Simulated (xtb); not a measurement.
# GFN0-xTB run of Ga2P2H8 ((H2Ga-mu-PH2)2)

What is the electronic atomisation energy of Ga2P2H8 ((H2Ga-mu-PH2)2) at GFN0-xTB? 

Program for the calculation: xtb 6.7.1.

## 1. The molecule

Ga2P2H8: 12 atoms, total charge 0, spin state singlet. Geometry: a GFN2-xTB relaxation, a rough one for these elements and not checked as a minimum.

Bond lengths: Ga1–P4 2.452 Å, P4–Ga5 2.451 Å, Ga1–P8 2.451 Å, Ga5–P8 2.452 Å, Ga1–H2 1.551 Å, Ga1–H3 1.551 Å, Ga5–H6 1.551 Å, Ga5–H7 1.551 Å, P4–H9 1.379 Å, P4–H10 1.379 Å, P8–H11 1.379 Å, P8–H12 1.379 Å. Some angles: Ga1–P4–Ga5 93.7°, P4–Ga1–P8 86.3°, P4–Ga5–P8 86.3°, Ga1–P8–Ga5 93.7°, Ga1–P4–H9 117.1°, Ga1–P4–H10 117.2°, Ga5–P4–H9 117.0°, Ga5–P4–H10 117.2°, H2–Ga1–P4 110.6°, H2–Ga1–P8 110.8°.

## 2. Energy and forces at GFN0-xTB

Contents of .CHRG:

```
0
```

Contents of .UHF:

```
0
```

Contents of input.xyz:

```xyz
12
start
Ga    -0.702200     0.744770    -1.467380
H     -1.037090     2.259320    -1.460610
H     -0.949020    -0.155550    -2.706280
P      1.540830     0.352820    -0.556420
Ga     0.701340    -0.742430     1.468830
H      0.957890     0.142450     2.716410
H      1.030500    -2.258190     1.444730
P     -1.541550    -0.341210     0.563460
H      2.419370    -0.366750    -1.338720
H      2.353550     1.453670    -0.386860
H     -2.338490    -1.451540     0.380480
H     -2.435150     0.362630     1.342370
```

The run is started by

```
$ xtb input.xyz --gfn 0 --grad --parallel 1 > xtb.out
```

What it wrote:

```text
* xtb version 6.7.1
[...]
          :  # basis functions                  56          :
[...]
          :  # electrons                        24          :
[...]
 Zeroth order Hamiltonian       ...        0 min,  0.001 sec ( 11.969%)
[...]
         ::                     SUMMARY                     ::
         :::::::::::::::::::::::::::::::::::::::::::::::::::::
         :: total energy             -11.889010858974 Eh    ::
         :: gradient norm              0.035113009030 Eh/a0 ::
         :: HOMO-LUMO gap              4.419266367977 eV    ::
         ::.................................................::
         :: H0 energy                -11.925823854079 Eh    ::
         :: repulsion energy           0.071852297211 Eh    ::
         :: electrostat energy        -0.030876470135 Eh    ::
         :: -> Gsolv                   0.000000000000 Eh    ::
         ::    -> Gsasa                0.000000000000 Eh    ::
         ::    -> Gshift               0.000000000000 Eh    ::
         :: dispersion energy         -0.004162831971 Eh    ::
         :: short-range corr.          0.000000000000 Eh    ::
         :: add. restraining           0.000000000000 Eh    ::
         :: total charge              -0.000000000000 e     ::
         :::::::::::::::::::::::::::::::::::::::::::::::::::::
[...]
        12        2.0000           -0.3899305             -10.6105 (HOMO)
        13                         -0.2275255              -6.1913 (LUMO)
[...]
          | TOTAL ENERGY              -11.889010858974 Eh   |
          | GRADIENT NORM               0.035113009030 Eh/α |
          | HOMO-LUMO GAP               4.419266367977 eV   |
           -------------------------------------------------
[...]
```

Standard error:

```text
normal termination of xtb
```

Wall time 0.034 s (1 thread of Arm Neoverse N1, shared host).

## 3. The Ga atom: a single-point energy at GFN0-xTB

.CHRG is that of step 2.

Contents of .UHF:

```
1
```

Contents of in.coord:

```
$coord angs
     0.0000000     0.0000000     0.0000000  Ga
$end
```

Run the same way, it converges to -0.99732 Eh (log not shown).

## 4. The H atom: a single-point energy at GFN0-xTB

Contents of in.coord:

```
$coord angs
     0.0000000     0.0000000     0.0000000  H
$end
```

Run the same way, it converges to -0.43814 Eh (log not shown).

## 5. The P atom: the energy at GFN0-xTB

Contents of struc.xyz:

```xyz
1
start
P      0.000000     0.000000     0.000000
```

The run is started by

```
$ xtb struc.xyz --gfn 0 --sp --uhf 3 > struc.out 2> xtb.err
```

What it wrote:

```text
* xtb version 6.7.1
[...]
          :  # basis functions                  10          :
[...]
          :  # electrons                         5          :
[...]
 Zeroth order Hamiltonian       ...        0 min,  0.000 sec ( 27.463%)
[...]
         ::                     SUMMARY                     ::
         :::::::::::::::::::::::::::::::::::::::::::::::::::::
         :: total energy              -2.242882127751 Eh    ::
         :: gradient norm              0.000000000000 Eh/a0 ::
         :: HOMO-LUMO gap              8.245489200000 eV    ::
         ::.................................................::
         :: H0 energy                 -2.242882127751 Eh    ::
         :: repulsion energy           0.000000000000 Eh    ::
         :: electrostat energy         0.000000000000 Eh    ::
         :: -> Gsolv                   0.000000000000 Eh    ::
         ::    -> Gsasa                0.000000000000 Eh    ::
         ::    -> Gshift               0.000000000000 Eh    ::
         :: dispersion energy          0.000000000000 Eh    ::
         :: short-range corr.          0.000000000000 Eh    ::
         :: add. restraining           0.000000000000 Eh    ::
         :: total charge               0.000000000000 e     ::
         :::::::::::::::::::::::::::::::::::::::::::::::::::::
[...]
         4        1.0000           -0.3628102              -9.8726 (HOMO)
         5                         -0.0597941              -1.6271 (LUMO)
[...]
          | TOTAL ENERGY               -2.242882127751 Eh   |
          | GRADIENT NORM               0.000000000000 Eh/α |
          | HOMO-LUMO GAP               8.245489200000 eV   |
           -------------------------------------------------
[...]
```

Standard error:

```text
normal termination of xtb
```

It took 0.026 s on 1 thread of Arm Neoverse N1, shared host.

## 6. Summary of results

Level: GFN0-xTB.

| quantity | value |
| --- | --- |
| molecule: total energy | -11.88901 Eh |
| molecule: dipole moment | 0.03 D |
| molecule: HOMO energy | -10.61 eV |
| molecule: LUMO energy | -6.19 eV |
| molecule: HOMO–LUMO gap | 4.42 eV |
| molecule: dispersion energy | -10.93 kJ/mol |
| molecule: largest force on an atom | 0.897 eV/Å |
| molecule: mean polarisability (D4 model) | 142.9 bohr³ |
| Ga atom: total energy | -0.99732 Eh |
| Ga atom: dipole moment | 0.00 D |
| Ga atom: HOMO energy (partly filled) | -4.64 eV |
| Ga atom: LUMO energy | -4.64 eV |
| Ga atom: mean polarisability (D4 model) | 56.3 bohr³ |
| H atom: total energy | -0.43814 Eh |
| H atom: dipole moment | 0.00 D |
| H atom: HOMO energy (partly filled) | -11.92 eV |
| H atom: mean polarisability (D4 model) | 5.0 bohr³ |
| P atom: total energy | -2.24288 Eh |
| P atom: dipole moment | 0.00 D |
| P atom: HOMO energy (partly filled) | -9.87 eV |
| P atom: LUMO energy | -1.63 eV |
| P atom: mean polarisability (D4 model) | 25.9 bohr³ |
| electronic atomisation energy | 51.797 eV |

**Reading.** The method runs without spin polarisation, so open shells lack the exchange term that lowers high spin: such energies come out too high. The largest force (molecule) is 0.90 eV/Å: the shape isn't a stationary point for this species at this level. Taking the molecule apart into free atoms costs 51.80 eV (4998 kJ/mol), before zero-point energy and without spin-orbit coupling. Tight-binding and semi-empirical models aren't fitted to free atoms, so this value can be far from the true one.
